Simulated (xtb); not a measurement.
# C2H6AlGa (SMILES [CH2]1[AlH][CH2][GaH]1): GFN1-xTB

Aim: the energy change on altering one bond length of C2H6AlGa at GFN1-xTB, from 2 runs. 

Program for the calculation: xtb 6.7.1.

6 further runs of the same task are left out: 6 set aside as unsound or not needed.

### 1 The system as given

The species is C2H6AlGa (10 atoms), meant as a singlet with charge 0. As SMILES, `[CH2]1[AlH][CH2][GaH]1`. Geometry: a GFN2-xTB relaxation, a rough one for these elements and not checked as a minimum.

Bond lengths: C1–Al2 2.014 Å, Al2–C3 2.015 Å, C1–Ga4 2.089 Å, C3–Ga4 2.089 Å, C1–H5 1.095 Å, C1–H6 1.101 Å, Al2–H7 1.540 Å, C3–H8 1.095 Å, C3–H9 1.101 Å, Ga4–H10 1.613 Å. Some angles: C1–Al2–C3 99.6°, Al2–C1–Ga4 81.5°, Al2–C3–Ga4 81.5°, C1–Ga4–C3 94.8°, C1–Al2–H7 130.0°, C3–Al2–H7 130.0°, Al2–C1–H5 124.0°, Al2–C1–H6 114.0°, Ga4–C1–H5 119.6°, Ga4–C1–H6 109.8°.

### 2 Energy and forces at GFN1-xTB

Contents of input.xyz:

```xyz
10

C     -0.78345000     0.93667000    -0.94209000
Al    -0.35970000    -1.02571000    -0.77624000
C      0.59292000    -1.01398000     0.99875000
Ga     0.56845000     1.04522000     0.64716000
H     -0.60458000     1.52795000    -1.84649000
H     -1.79218000     1.20792000    -0.59396000
H     -0.54250000    -2.16770000    -1.79298000
H      1.54769000    -1.51858000     1.18223000
H     -0.05089000    -1.25666000     1.85824000
H      1.42424000     2.26486000     1.26538000
```

Command:

```
xtb --gfn 1 --json --grad -- input.xyz > xtb.out 2> xtb.err
```

The program printed:

```text
* xtb version 6.7.1
[...]
          :  # basis functions                  40          :
[...]
          :  # electrons                        20          :
[...]
          :  Hamiltonian                  GFN1-xTB          :
[...]
          :  net charge                          0          :
          :  unpaired electrons                  0          :
[...]
   *** convergence criteria satisfied after 10 iterations ***
[...]
         ::                     SUMMARY                     ::
         :::::::::::::::::::::::::::::::::::::::::::::::::::::
         :: total energy              -9.948330471466 Eh    ::
         :: gradient norm              0.017061687479 Eh/a0 ::
         :: HOMO-LUMO gap              4.579060261780 eV    ::
         ::.................................................::
         :: SCC energy               -10.037619870277 Eh    ::
         :: -> electrostatic           0.014320712690 Eh    ::
         :: repulsion energy           0.092215393624 Eh    ::
         :: dispersion energy         -0.002925994814 Eh    ::
         :: halogen bond corr.         0.000000000000 Eh    ::
         :: add. restraining           0.000000000000 Eh    ::
         :: total charge               0.000000000000 e     ::
         :::::::::::::::::::::::::::::::::::::::::::::::::::::
[...]
        10        2.0000           -0.3778916             -10.2830 (HOMO)
        11                         -0.2096142              -5.7039 (LUMO)
[...]
     #   Z sym  total        # sym  WBO       # sym  WBO       # sym  WBO
 ---------------------------------------------------------------------------
     1   6 C    3.902 --     5 H    0.920     6 H    0.898     2 Al   0.869
                             4 Ga   0.821     3 C    0.215
     2  13 Al   3.034 --     1 C    0.869     3 C    0.868     7 H    0.809
                             4 Ga   0.314
     3   6 C    3.902 --     8 H    0.920     9 H    0.898     2 Al   0.868
                             4 Ga   0.821     1 C    0.215
     4  31 Ga   2.901 --     3 C    0.821     1 C    0.821    10 H    0.808
                             2 Al   0.314
     5   1 H    0.996 --     1 C    0.920
     6   1 H    0.995 --     1 C    0.898
     7   1 H    0.983 --     2 Al   0.809
     8   1 H    0.996 --     3 C    0.920
     9   1 H    0.995 --     3 C    0.898
[...]
          | TOTAL ENERGY               -9.948330471466 Eh   |
          | GRADIENT NORM               0.017061687479 Eh/α |
          | HOMO-LUMO GAP               4.579060261780 eV   |
           -------------------------------------------------
[...]
```

Standard error:

```text
normal termination of xtb
```

Wall time 0.038 s (1 thread of Intel Xeon Platinum 8375C at 2.90GHz (Ice Lake), shared host).

### 3 The distorted shape

Contents of xcontrol:

```
$chrg 0
$spin 0
$end
```

Contents of start.xyz:

```xyz
10

C     -1.21137100     0.32681300    -1.25121900
Al    -0.78762100    -1.63556700    -1.08536900
C      0.16499900    -1.62383700     0.68962100
Ga     0.14052900     0.43536300     0.33803100
H     -1.03250100     0.91809300    -2.15561900
H     -2.22010100     0.59806300    -0.90308900
H     -0.97042100    -2.77755700    -2.10210900
H      1.11976900    -2.12843700     0.87310100
H     -0.47881100    -1.86651700     1.54911100
H      1.42424000     2.26486000     1.26538000
```

Command:

```
xtb start.xyz --gfn 1 --input xcontrol --grad > start.out 2> xtb.err
```

The program printed:

```text
* xtb version 6.7.1
[...]
          :  # basis functions                  40          :
[...]
          :  # electrons                        20          :
[...]
          :  Hamiltonian                  GFN1-xTB          :
[...]
          :  net charge                          0          :
          :  unpaired electrons                  0          :
[...]
   *** convergence criteria satisfied after 12 iterations ***
[...]
         ::                     SUMMARY                     ::
         :::::::::::::::::::::::::::::::::::::::::::::::::::::
         :: total energy              -9.903754303874 Eh    ::
         :: gradient norm              0.053316980630 Eh/a0 ::
         :: HOMO-LUMO gap              3.045499489930 eV    ::
         ::.................................................::
         :: SCC energy                -9.989325914027 Eh    ::
         :: -> electrostatic           0.015306410374 Eh    ::
         :: repulsion energy           0.088526059412 Eh    ::
         :: dispersion energy         -0.002954449259 Eh    ::
         :: halogen bond corr.         0.000000000000 Eh    ::
         :: add. restraining           0.000000000000 Eh    ::
         :: total charge              -0.000000000000 e     ::
         :::::::::::::::::::::::::::::::::::::::::::::::::::::
[...]
        10        2.0000           -0.3866001             -10.5199 (HOMO)
        11                         -0.2746801              -7.4744 (LUMO)
[...]
     #   Z sym  total        # sym  WBO       # sym  WBO       # sym  WBO
 ---------------------------------------------------------------------------
     1   6 C    3.920 --     5 H    0.925     6 H    0.903     2 Al   0.850
                             4 Ga   0.757     3 C    0.283    10 H    0.117
     2  13 Al   3.062 --     1 C    0.850     3 C    0.849     7 H    0.818
                             4 Ga   0.360
     3   6 C    3.920 --     8 H    0.924     9 H    0.904     2 Al   0.849
                             4 Ga   0.757     1 C    0.283    10 H    0.117
     4  31 Ga   2.687 --     3 C    0.757     1 C    0.757    10 H    0.697
                             2 Al   0.360
     5   1 H    0.996 --     1 C    0.925
     6   1 H    0.996 --     1 C    0.903
     7   1 H    0.980 --     2 Al   0.818
     8   1 H    0.996 --     3 C    0.924
     9   1 H    0.996 --     3 C    0.904
[...]
          | TOTAL ENERGY               -9.903754303874 Eh   |
          | GRADIENT NORM               0.053316980630 Eh/α |
          | HOMO-LUMO GAP               3.045499489930 eV   |
           -------------------------------------------------
[...]
```

Standard error:

```text
normal termination of xtb
```

Run time: 0.034 s. Hardware: 1 thread of Intel Xeon Platinum 8375C at 2.90GHz (Ice Lake), shared host.

### 4 Summary of results

At GFN1-xTB:

| quantity | value |
| --- | --- |
| first shape: total energy | -9.94833 Eh |
| first shape: dipole moment | 0.63 D |
| first shape: HOMO energy | -10.28 eV |
| first shape: LUMO energy | -5.70 eV |
| first shape: HOMO–LUMO gap | 4.58 eV |
| first shape: dispersion energy | -7.68 kJ/mol |
| first shape: largest force on an atom | 0.582 eV/Å |
| distorted shape: total energy | -9.90375 Eh |
| distorted shape: dipole moment | 3.95 D |
| distorted shape: HOMO energy | -10.52 eV |
| distorted shape: LUMO energy | -7.47 eV |
| distorted shape: HOMO–LUMO gap | 3.05 eV |
| distorted shape: dispersion energy | -7.76 kJ/mol |
| distorted shape: largest force on an atom | 1.935 eV/Å |
| energy change with the Ga4–H10 bond stretched from 1.613 to 2.420 Å | 1.213 eV |

What this shows: With the Ga4–H10 bond stretched from 1.613 to 2.420 Å the energy rises by 1.21 eV (28 kcal/mol). The first shape isn't relaxed at this level, so the change isn't measured from a minimum. The largest force (first shape) is 0.58 eV/Å: the shape isn't a stationary point for this species at this level. Mulliken charges (first shape) run from -0.34 on C3 to +0.38 on Ga4. Mulliken charges (distorted shape) run from -0.30 on C3 to +0.36 on Al2.
